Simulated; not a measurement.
# Si63C64 defect cell: relaxing the atoms, part 2 of 3

The task, for Si63C64 defect cell: 2 runs in a chain (relaxing the atoms).

DFT PBE, scalar-relativistic, plane waves, PAW.

## 2. Relaxing the atoms: Si63C64 defect cell, total moment held at 3 μB, charge -1

File input.yaml:

```yaml
crystal:
  lattice:
    - [12.3767288, 0.0, 0.0]
    - [-6.1883644, 10.7185615566, 0.0]
    - [0.0, 0.0, 10.1289978]
  atoms:
    - { symbol: Si, position: [0.0833333333, 0.1666666667, 0.249905] }
    - { symbol: Si, position: [0.0, 0.0, 0.499856] }
    - { symbol: Si, position: [0.1666666667, 0.0833333333, 0.749905] }
    - { symbol: C, position: [0.0, 0.0, 0.187292], spin: 0.75 }
    - { symbol: C, position: [0.0833333333, 0.1666666667, 0.437341] }
    - { symbol: C, position: [0.0, 0.0, 0.687292] }
    - { symbol: C, position: [0.1666666667, 0.0833333333, 0.937341], spin: 0.75 }
    - { symbol: Si, position: [0.0, 0.25, -0.000144] }
    - { symbol: Si, position: [0.0833333333, 0.4166666667, 0.249905] }
    - { symbol: Si, position: [0.0, 0.25, 0.499856] }
    - { symbol: Si, position: [0.1666666667, 0.3333333333, 0.749905] }
    - { symbol: C, position: [0.0, 0.25, 0.187292] }
    - { symbol: C, position: [0.0833333333, 0.4166666667, 0.437341] }
    - { symbol: C, position: [0.0, 0.25, 0.687292] }
    - { symbol: C, position: [0.1666666667, 0.3333333333, 0.937341] }
    - { symbol: Si, position: [0.0, 0.5, -0.000144] }
    - { symbol: Si, position: [0.0833333333, 0.6666666667, 0.249905] }
    - { symbol: Si, position: [0.0, 0.5, 0.499856] }
    - { symbol: Si, position: [0.1666666667, 0.5833333333, 0.749905] }
    - { symbol: C, position: [0.0, 0.5, 0.187292] }
    - { symbol: C, position: [0.0833333333, 0.6666666667, 0.437341] }
    - { symbol: C, position: [0.0, 0.5, 0.687292] }
    - { symbol: C, position: [0.1666666667, 0.5833333333, 0.937341] }
    - { symbol: Si, position: [0.0, 0.75, -0.000144] }
    - { symbol: Si, position: [0.0833333333, 0.9166666667, 0.249905] }
    - { symbol: Si, position: [0.0, 0.75, 0.499856] }
    - { symbol: Si, position: [0.1666666667, 0.8333333333, 0.749905] }
    - { symbol: C, position: [0.0, 0.75, 0.187292] }
    - { symbol: C, position: [0.0833333333, 0.9166666667, 0.437341] }
    - { symbol: C, position: [0.0, 0.75, 0.687292] }
    - { symbol: C, position: [0.1666666667, 0.8333333333, 0.937341] }
    - { symbol: Si, position: [0.25, 0.0, -0.000144] }
    - { symbol: Si, position: [0.3333333333, 0.1666666667, 0.249905] }
    - { symbol: Si, position: [0.25, 0.0, 0.499856] }
    - { symbol: Si, position: [0.4166666667, 0.0833333333, 0.749905] }
    - { symbol: C, position: [0.25, 0.0, 0.187292] }
    - { symbol: C, position: [0.3333333333, 0.1666666667, 0.437341] }
    - { symbol: C, position: [0.25, 0.0, 0.687292] }
    - { symbol: C, position: [0.4166666667, 0.0833333333, 0.937341] }
    - { symbol: Si, position: [0.25, 0.25, -0.000144] }
    - { symbol: Si, position: [0.3333333333, 0.4166666667, 0.249905] }
    - { symbol: Si, position: [0.25, 0.25, 0.499856] }
    - { symbol: Si, position: [0.4166666667, 0.3333333333, 0.749905] }
    - { symbol: C, position: [0.25, 0.25, 0.187292] }
    - { symbol: C, position: [0.3333333333, 0.4166666667, 0.437341] }
    - { symbol: C, position: [0.25, 0.25, 0.687292] }
    - { symbol: C, position: [0.4166666667, 0.3333333333, 0.937341] }
    - { symbol: Si, position: [0.25, 0.5, -0.000144] }
    - { symbol: Si, position: [0.3333333333, 0.6666666667, 0.249905] }
    - { symbol: Si, position: [0.25, 0.5, 0.499856] }
    - { symbol: Si, position: [0.4166666667, 0.5833333333, 0.749905] }
    - { symbol: C, position: [0.25, 0.5, 0.187292] }
    - { symbol: C, position: [0.3333333333, 0.6666666667, 0.437341] }
    - { symbol: C, position: [0.25, 0.5, 0.687292] }
    - { symbol: C, position: [0.4166666667, 0.5833333333, 0.937341] }
    - { symbol: Si, position: [0.25, 0.75, -0.000144] }
    - { symbol: Si, position: [0.3333333333, 0.9166666667, 0.249905] }
    - { symbol: Si, position: [0.25, 0.75, 0.499856] }
    - { symbol: Si, position: [0.4166666667, 0.8333333333, 0.749905] }
    - { symbol: C, position: [0.25, 0.75, 0.187292] }
    - { symbol: C, position: [0.3333333333, 0.9166666667, 0.437341] }
    - { symbol: C, position: [0.25, 0.75, 0.687292] }
    - { symbol: C, position: [0.4166666667, 0.8333333333, 0.937341] }
    - { symbol: Si, position: [0.5, 0.0, -0.000144] }
    - { symbol: Si, position: [0.5833333333, 0.1666666667, 0.249905] }
    - { symbol: Si, position: [0.5, 0.0, 0.499856] }
    - { symbol: Si, position: [0.6666666667, 0.0833333333, 0.749905] }
    - { symbol: C, position: [0.5, 0.0, 0.187292] }
    - { symbol: C, position: [0.5833333333, 0.1666666667, 0.437341] }
    - { symbol: C, position: [0.5, 0.0, 0.687292] }
    - { symbol: C, position: [0.6666666667, 0.0833333333, 0.937341] }
    - { symbol: Si, position: [0.5, 0.25, -0.000144] }
    - { symbol: Si, position: [0.5833333333, 0.4166666667, 0.249905] }
    - { symbol: Si, position: [0.5, 0.25, 0.499856] }
    - { symbol: Si, position: [0.6666666667, 0.3333333333, 0.749905] }
    - { symbol: C, position: [0.5, 0.25, 0.187292] }
    - { symbol: C, position: [0.5833333333, 0.4166666667, 0.437341] }
    - { symbol: C, position: [0.5, 0.25, 0.687292] }
    - { symbol: C, position: [0.6666666667, 0.3333333333, 0.937341] }
    - { symbol: Si, position: [0.5, 0.5, -0.000144] }
    - { symbol: Si, position: [0.5833333333, 0.6666666667, 0.249905] }
    - { symbol: Si, position: [0.5, 0.5, 0.499856] }
    - { symbol: Si, position: [0.6666666667, 0.5833333333, 0.749905] }
    - { symbol: C, position: [0.5, 0.5, 0.187292] }
    - { symbol: C, position: [0.5833333333, 0.6666666667, 0.437341] }
    - { symbol: C, position: [0.5, 0.5, 0.687292] }
    - { symbol: C, position: [0.6666666667, 0.5833333333, 0.937341] }
    - { symbol: Si, position: [0.5, 0.75, -0.000144] }
    - { symbol: Si, position: [0.5833333333, 0.9166666667, 0.249905] }
    - { symbol: Si, position: [0.5, 0.75, 0.499856] }
    - { symbol: Si, position: [0.6666666667, 0.8333333333, 0.749905] }
    - { symbol: C, position: [0.5, 0.75, 0.187292] }
    - { symbol: C, position: [0.5833333333, 0.9166666667, 0.437341] }
    - { symbol: C, position: [0.5, 0.75, 0.687292] }
    - { symbol: C, position: [0.6666666667, 0.8333333333, 0.937341] }
    - { symbol: Si, position: [0.75, 0.0, -0.000144] }
    - { symbol: Si, position: [0.8333333333, 0.1666666667, 0.249905] }
    - { symbol: Si, position: [0.75, 0.0, 0.499856] }
    - { symbol: Si, position: [0.9166666667, 0.0833333333, 0.749905] }
    - { symbol: C, position: [0.75, 0.0, 0.187292] }
    - { symbol: C, position: [0.8333333333, 0.1666666667, 0.437341] }
    - { symbol: C, position: [0.75, 0.0, 0.687292] }
    - { symbol: C, position: [0.9166666667, 0.0833333333, 0.937341], spin: 0.75 }
    - { symbol: Si, position: [0.75, 0.25, -0.000144] }
    - { symbol: Si, position: [0.8333333333, 0.4166666667, 0.249905] }
    - { symbol: Si, position: [0.75, 0.25, 0.499856] }
    - { symbol: Si, position: [0.9166666667, 0.3333333333, 0.749905] }
    - { symbol: C, position: [0.75, 0.25, 0.187292] }
    - { symbol: C, position: [0.8333333333, 0.4166666667, 0.437341] }
    - { symbol: C, position: [0.75, 0.25, 0.687292] }
    - { symbol: C, position: [0.9166666667, 0.3333333333, 0.937341] }
    - { symbol: Si, position: [0.75, 0.5, -0.000144] }
    - { symbol: Si, position: [0.8333333333, 0.6666666667, 0.249905] }
    - { symbol: Si, position: [0.75, 0.5, 0.499856] }
    - { symbol: Si, position: [0.9166666667, 0.5833333333, 0.749905] }
    - { symbol: C, position: [0.75, 0.5, 0.187292] }
    - { symbol: C, position: [0.8333333333, 0.6666666667, 0.437341] }
    - { symbol: C, position: [0.75, 0.5, 0.687292] }
    - { symbol: C, position: [0.9166666667, 0.5833333333, 0.937341] }
    - { symbol: Si, position: [0.75, 0.75, -0.000144] }
    - { symbol: Si, position: [0.8333333333, 0.9166666667, 0.249905] }
    - { symbol: Si, position: [0.75, 0.75, 0.499856] }
    - { symbol: Si, position: [0.9166666667, 0.8333333333, 0.749905] }
    - { symbol: C, position: [0.75, 0.75, 0.187292] }
    - { symbol: C, position: [0.8333333333, 0.9166666667, 0.437341] }
    - { symbol: C, position: [0.75, 0.75, 0.687292] }
    - { symbol: C, position: [0.9166666667, 0.8333333333, 0.937341], spin: 0.75 }
magnetization:
  spin_polarized: true
  initial_magnetization: 3.0
  spin_locking: { lock_magnetization: hard }
total_charge: -1
scf:
  occupations: { method: fixed }
output:
  forces: true
  stress: false
  eigenvalues: true
  populations: true
  efg: {}
  write_density: true
  write_potential: true
  elf: true
  volumetric_format: npy
kpoints:
  mp_grid: { grid: [1, 1, 1] }
relax:
  f_tol: 0.02
  max_steps: 30
```

Command:

```sh
> dft run input.yaml --threads 8 --pin off --max-ram 24576MiB --backend cpu --events-out ev --progress --plain --runs-dir out
```

The log of the run:

```text
Warning: RAYON_NUM_THREADS=8 ignored (pool sized by the plan → 8); use --threads N
Engine: dft, x86_64-unknown-linux-gnu
Pseudopotentials: kind: paw
Pseudopotential: Si, paw, valence charge 4, recommended cutoff 420 eV (normal), Si.paw
Pseudopotential: C, paw, valence charge 4, recommended cutoff 420 eV (normal), C.paw
Functional definition: PBE
  parameter kappa = 0.804
  parameter beta = 0.06672455060314922
  exchange = pbe_x(kappa = kappa, mu = beta*pi^2/3)
  correlation = pbe_c(beta = beta)
Crystal: 127 atoms, lattice volume = 1343.720 Å³
Basis set: ecut = 420 eV, 26343 PW (Γ), exchange–correlation on 180×180×144 points (8 copies of the dense FFT grid, shifted against one another)
Bands: 383, of which v1, the nominal top of the filled ones, is band 255 counted from 1 (254 counted from 0)
Symmetry: 6 space group operations
Space group: P3m1 (ITA 156), of the structure as read, at distance tolerance 1.1e-4 Å
Magnetic group: BNS 156.49 (UNI 1279), of the structure as read, at distance tolerance 1.1e-4 Å
k-points: 1
Non-local potential: Si, projectors of the file, l = 0: 2, l = 1: 2, l = 2: 2
Non-local potential: C, projectors of the file, l = 0: 2, l = 1: 2, l = 2: 1
PAW form: soft (Blöchl's): semilocal exchange-correlation on the pseudo side does not see the compensation charge
PAW one-centre angular grid: Si, 110 points (default); XC on 64 Gauss nodes
PAW one-centre angular grid: C, 110 points (default); XC on 64 Gauss nodes
Initial density: superposition of atomic densities (chi_scale 0.1, normalization cell)
Starting moments: Σ|m| = 3 μB on 4 of 127 sites
Initial wavefunctions: pseudopotential atomic-orbital guess
Functional: x = pbe(κ = 0.804, μ = 0.2195149727645171), c = pbe(β = 0.06672455060314922)
SCF iter   1: F=—  HF=-56229.034749 eV  |F-HF|=—  |Δ(HF+E_count)|=         —  Δρ=7.43e-2 (↑7.42e-2 ↓7.43e-2)  dr2=3.62e2  dr2_m=3.90e-1  M=3.000 μB ∫|m|=3.194 μB  β_m=0.30  ethr=3.10e-3  ⟨swp⟩=4.0  Hψ=2792  notcnv=0  defer=242
preconditioner: auto → Resta (q_TF=auto, 2.321 Å⁻¹)  ε∞=4.2  [insulator: Δε(μ)=1.805 eV  Ē_g=12.680 eV  n_scr=276 (ndim 8)  ℏωp=22.9 eV  f_vac=0.000  ε∞_Penn≈4.2]
spin=Collinear: Resta preconditioning applied to the charge; magnetization (m = ρ↑ − ρ↓) channel mixes plain (no charge-response kernel on spin).
SCF iter   2: F=—  HF=-56151.459223 eV  |F-HF|=—  |Δ(HF+E_count)|=    7.76e1  Δρ=4.14e-2 (↑4.11e-2 ↓4.14e-2)  dr2=1.10e2  dr2_m=1.88e-1  M=3.000 μB ∫|m|=3.187 μB  β_m=0.48  ethr=3.10e-3  ⟨swp⟩=2.5  Hψ=1401  notcnv=0  defer=248
SCF iter   3: F=—  HF=-56120.639928 eV  |F-HF|=—  |Δ(HF+E_count)|=    3.08e1  Δρ=1.12e-2 (↑1.11e-2 ↓1.12e-2)  dr2=4.27e0  dr2_m=2.27e-2  M=3.000 μB ∫|m|=3.203 μB  β_m=0.73  ethr=3.10e-3  ⟨swp⟩=3.0  Hψ=1054  notcnv=0  defer=248
SCF iter   4: F=—  HF=-56120.249818 eV  |F-HF|=—  |Δ(HF+E_count)|=   3.90e-1  Δρ=1.52e-3 (↑1.49e-3 ↓1.52e-3)  dr2=1.10e-1  dr2_m=2.40e-4  M=3.000 μB ∫|m|=3.224 μB  β_m=0.83  ethr=8.39e-4  ⟨swp⟩=2.0  Hψ=894  notcnv=0  defer=252
SCF iter   5: F=—  HF=-56120.289270 eV  |F-HF|=—  |Δ(HF+E_count)|=   3.95e-2  Δρ=5.14e-4 (↑5.14e-4 ↓4.64e-4)  dr2=1.61e-2  dr2_m=4.63e-5  M=3.000 μB ∫|m|=3.226 μB  β_m=0.82  ethr=2.17e-5  ⟨swp⟩=2.5  Hψ=928  notcnv=0  defer=252
SCF iter   6: F=—  HF=-56120.291597 eV  |F-HF|=—  |Δ(HF+E_count)|=   2.33e-3  Δρ=2.06e-4 (↑2.06e-4 ↓2.03e-4)  dr2=2.08e-3  dr2_m=3.17e-6  M=3.000 μB ∫|m|=3.226 μB  β_m=0.87  ethr=3.16e-6  ⟨swp⟩=2.5  Hψ=1001  notcnv=0  defer=252
SCF iter   7: F=—  HF=-56120.293776 eV  |F-HF|=—  |Δ(HF+E_count)|=   2.18e-3  Δρ=4.79e-5 (↑4.69e-5 ↓4.79e-5)  dr2=1.53e-4  dr2_m=2.42e-7  M=3.000 μB ∫|m|=3.225 μB  β_m=0.89  ethr=4.09e-7  ⟨swp⟩=2.0  Hψ=1077  notcnv=0  defer=247
SCF iter   8: F=—  HF=-56120.293878 eV  |F-HF|=—  |Δ(HF+E_count)|=   1.01e-4  Δρ=1.21e-5 (↑1.13e-5 ↓1.21e-5)  dr2=1.00e-5  dr2_m=5.30e-8  M=3.000 μB ∫|m|=3.225 μB  β_m=0.85  ethr=3.02e-8  ⟨swp⟩=2.0  Hψ=1033  notcnv=0  defer=252
[... 548 lines left out ...]
    - { symbol: C, position: [0.9079618290280155, 0.815923658056031, 0.9313841593984588] }
--- Löwdin populations: 127 sites ---
  site symbol       q [e]    m [muB]
     0     Si      2.9366    -0.0122
     1     Si      2.9379    -0.0050
     2     Si      2.9451    -0.0101
     3      C      4.8404     0.6240
     4      C      4.9892     0.0421
     5      C      4.9725     0.0559
     6      C      4.8525     0.6017
     7     Si      2.9300    -0.0160
     8     Si      2.9526    -0.0005
     9     Si      2.9363     0.0006
    10     Si      2.9514    -0.0005
    11      C      4.9842     0.0045
    12      C      4.9939     0.0012
    13      C      4.9810     0.0166
    14      C      4.9944     0.0071
    15     Si      2.9418     0.0045
    16     Si      2.9526    -0.0005
    17     Si      2.9358     0.0002
    18     Si      2.9550     0.0002
    19      C      4.9830    -0.0004
    20      C      4.9939     0.0012
    21      C      4.9801    -0.0003
    22      C      4.9929    -0.0008
    23     Si      2.9300    -0.0160
    24     Si      2.9366    -0.0122
    25     Si      2.9363     0.0006
    26     Si      2.9514    -0.0005
    27      C      4.9842     0.0045
    28      C      4.9892     0.0421
    29      C      4.9810     0.0166
    30      C      4.9944     0.0071
    31     Si      2.9300    -0.0160
    32     Si      2.9521    -0.0004
    33     Si      2.9363     0.0006
    34     Si      2.9538    -0.0001
    35      C      4.9842     0.0045
    36      C      4.9912     0.0020
    37      C      4.9810     0.0166
    38      C      4.9817     0.0517
    39     Si      2.9300    -0.0160
    40     Si      2.9526    -0.0005
    41     Si      2.9363     0.0006
    42     Si      2.9538    -0.0001
    43      C      4.9842     0.0045
    44      C      4.9939     0.0012
    45      C      4.9810     0.0166
    46      C      4.9817     0.0517
    47     Si      2.9362     0.0004
    48     Si      2.9555     0.0001
    49     Si      2.9353     0.0003
    50     Si      2.9550     0.0002
    51      C      4.9821     0.0006
    52      C      4.9925    -0.0002
    53      C      4.9812     0.0004
    54      C      4.9929    -0.0008
    55     Si      2.9362     0.0004
    56     Si      2.9526    -0.0005
    57     Si      2.9353     0.0003
    58     Si      2.9550     0.0002
    59      C      4.9821     0.0006
    60      C      4.9939     0.0012
    61      C      4.9812     0.0004
    62      C      4.9929    -0.0008
    63     Si      2.9418     0.0045
    64     Si      2.9547     0.0001
    65     Si      2.9358     0.0002
    66     Si      2.9538    -0.0001
    67      C      4.9830    -0.0004
    68      C      4.9912     0.0002
    69      C      4.9801    -0.0003
    70      C      4.9817     0.0517
    71     Si      2.9355    -0.0016
    72     Si      2.9547     0.0001
    73     Si      2.9372     0.0002
    74     Si      2.9549     0.0008
    75      C      4.9801     0.0010
    76      C      4.9912     0.0002
    77      C      4.9803     0.0002
    78      C      4.9886     0.0031
    79     Si      2.9418     0.0045
    80     Si      2.9526    -0.0005
    81     Si      2.9358     0.0002
    82     Si      2.9538    -0.0001
    83      C      4.9830    -0.0004
    84      C      4.9939     0.0012
    85      C      4.9801    -0.0003
    86      C      4.9817     0.0517
    87     Si      2.9362     0.0004
    88     Si      2.9526    -0.0005
    89     Si      2.9353     0.0003
    90     Si      2.9514    -0.0005
    91      C      4.9821     0.0006
    92      C      4.9939     0.0012
    93      C      4.9812     0.0004
    94      C      4.9944     0.0071
    95     Si      2.9300    -0.0160
    96     Si      2.9521    -0.0004
    97     Si      2.9363     0.0006
    98     Si      2.9451    -0.0101
    99      C      4.9842     0.0045
   100      C      4.9912     0.0020
   101      C      4.9810     0.0166
   102      C      4.8525     0.6017
   103     Si      2.9355    -0.0016
   104     Si      2.9547     0.0001
   105     Si      2.9372     0.0002
   106     Si      2.9538    -0.0001
   107      C      4.9801     0.0010
   108      C      4.9912     0.0002
   109      C      4.9803     0.0002
   110      C      4.9817     0.0517
   111     Si      2.9355    -0.0016
   112     Si      2.9521    -0.0004
   113     Si      2.9372     0.0002
   114     Si      2.9538    -0.0001
   115      C      4.9801     0.0010
   116      C      4.9912     0.0020
   117      C      4.9803     0.0002
   118      C      4.9817     0.0517
   119     Si      2.9300    -0.0160
   120     Si      2.9366    -0.0122
   121     Si      2.9363     0.0006
   122     Si      2.9451    -0.0101
   123      C      4.9842     0.0045
   124      C      4.9892     0.0421
   125      C      4.9810     0.0166
   126      C      4.8525     0.6017
  spilling = 0.009885 (of n_electrons = 509.000000)
```

It took 42 s on 8 threads of Intel Xeon 6975P-C (Granite Rapids), shared host; peak memory 3.1 GiB.

The steps of the relaxation:

| step | energy from step 1 (eV/cell) | largest force component (eV/Å) |
| --- | --- | --- |
| 1 | 0.0000 | 1.9262 |
| 2 | -0.6767 | 0.7024 |
| 3 | -0.8680 | 0.1459 |
| 4 | -0.8742 | 0.0152 |
| 5 | -0.8742 | 0.0152 |

Step 1 is the start.

Density in a lattice plane of the grid's cell (edges 12.38 and 10.13 Å, at 0.249 of the third edge), which holds Si and C.

Values in e/Å³, 10 rows by 12 columns:
```
0.21 0.30 0.31 0.21 0.30 0.31 0.20 0.31 0.32 0.20 0.30 0.30
0.22 0.21 0.21 0.22 0.21 0.21 0.23 0.21 0.21 0.23 0.21 0.21
1.79 0.51 0.52 1.80 0.51 0.52 1.79 0.51 0.52 1.80 0.51 0.51
0.95 0.19 0.19 0.93 0.18 0.19 0.93 0.18 0.19 0.91 0.18 0.19
0.07 0.45 0.44 0.08 0.43 0.43 0.07 0.43 0.43 0.08 0.43 0.43
0.20 0.34 0.33 0.20 0.33 0.32 0.20 0.33 0.32 0.20 0.33 0.32
0.23 0.22 0.22 0.23 0.22 0.22 0.23 0.22 0.22 0.23 0.22 0.22
1.78 0.52 0.54 1.79 0.52 0.53 1.78 0.52 0.54 1.79 0.52 0.53
0.92 0.18 0.19 0.90 0.18 0.19 0.93 0.18 0.19 0.91 0.18 0.18
0.06 0.41 0.41 0.07 0.40 0.42 0.06 0.41 0.42 0.07 0.41 0.40
```
Columns run along the first of these edges and rows up along the second, over one cell in 12 and 10 even steps from the bottom left corner. Atoms in the plane (fractional): Si at (0.00, 0.00), Si at (0.00, 0.50), C at (0.00, 0.19), C at (0.00, 0.69), Si at (0.25, 0.00), Si at (0.25, 0.50), C at (0.25, 0.19), C at (0.25, 0.69), Si at (0.50, 1.00), Si at (0.50, 0.50), C at (0.50, 0.19), C at (0.50, 0.69), Si at (0.75, 1.00), Si at (0.75, 0.50), C at (0.75, 0.19), C at (0.75, 0.69).

ELF in the same plane.

Ten even steps from '0' (0.02) to '9' (0.87):
```
168786157786168786168775
114541113542114542114531
122322122322222322222322
788389788388788389788388
078387078387078387078387
984049994049994049994049
862136862126862126862126
448783348783448783338783
168786168786168786168786
124642124641024641124641
123322122322122322122322
798389798388798389798388
078387088387078387088387
994149994149994149994149
862126862126862126862126
438783437683438783438673
```
Columns run along the first of these edges and rows up along the second, over one cell in 24 and 16 even steps from the bottom left corner. Atoms in the plane (fractional): Si at (0.00, 0.00), Si at (0.00, 0.50), C at (0.00, 0.19), C at (0.00, 0.69), Si at (0.25, 0.00), Si at (0.25, 0.50), C at (0.25, 0.19), C at (0.25, 0.69), Si at (0.50, 1.00), Si at (0.50, 0.50), C at (0.50, 0.19), C at (0.50, 0.69), Si at (0.75, 1.00), Si at (0.75, 0.50), C at (0.75, 0.19), C at (0.75, 0.69).

Both are smooth fields of the valence electrons: close to the nuclei they are not physical.

Spin density (up less down) in a lattice plane of the grid's cell (edges 12.38 and 10.13 Å, at 0.249 of the third edge), which holds Si and C.

Ten even steps from '0' (0.00 e/Å³) to '9' (0.01 e/Å³):
```
011211003632112221123530
112221111221122222112211
122122111112222222221111
732223642222222222222224
932123922222222222222223
731113731122222222222113
322322332222222222222223
235653222222222222222222
112221122222222222222222
212321222222222222222222
212221222222222222222222
321112322222222222222222
332123322222222222222222
322222322222222222222222
211111211222222222222211
211111202432222222223321
```
Columns run along the first of these edges and rows up along the second, over one cell in 24 and 16 even steps from the bottom left corner. Atoms in the plane (fractional): Si at (0.00, 0.00), Si at (0.00, 0.50), C at (0.00, 0.19), C at (0.00, 0.69), Si at (0.25, 0.00), Si at (0.25, 0.50), C at (0.25, 0.19), C at (0.25, 0.69), Si at (0.50, 1.00), Si at (0.50, 0.50), C at (0.50, 0.19), C at (0.50, 0.69), Si at (0.75, 1.00), Si at (0.75, 0.50), C at (0.75, 0.19), C at (0.75, 0.69).

The highest ELF values outside the cores: 0.94 on the C–Si line, 0.9 Å from C.

(Part 2 of 3 ends here.)
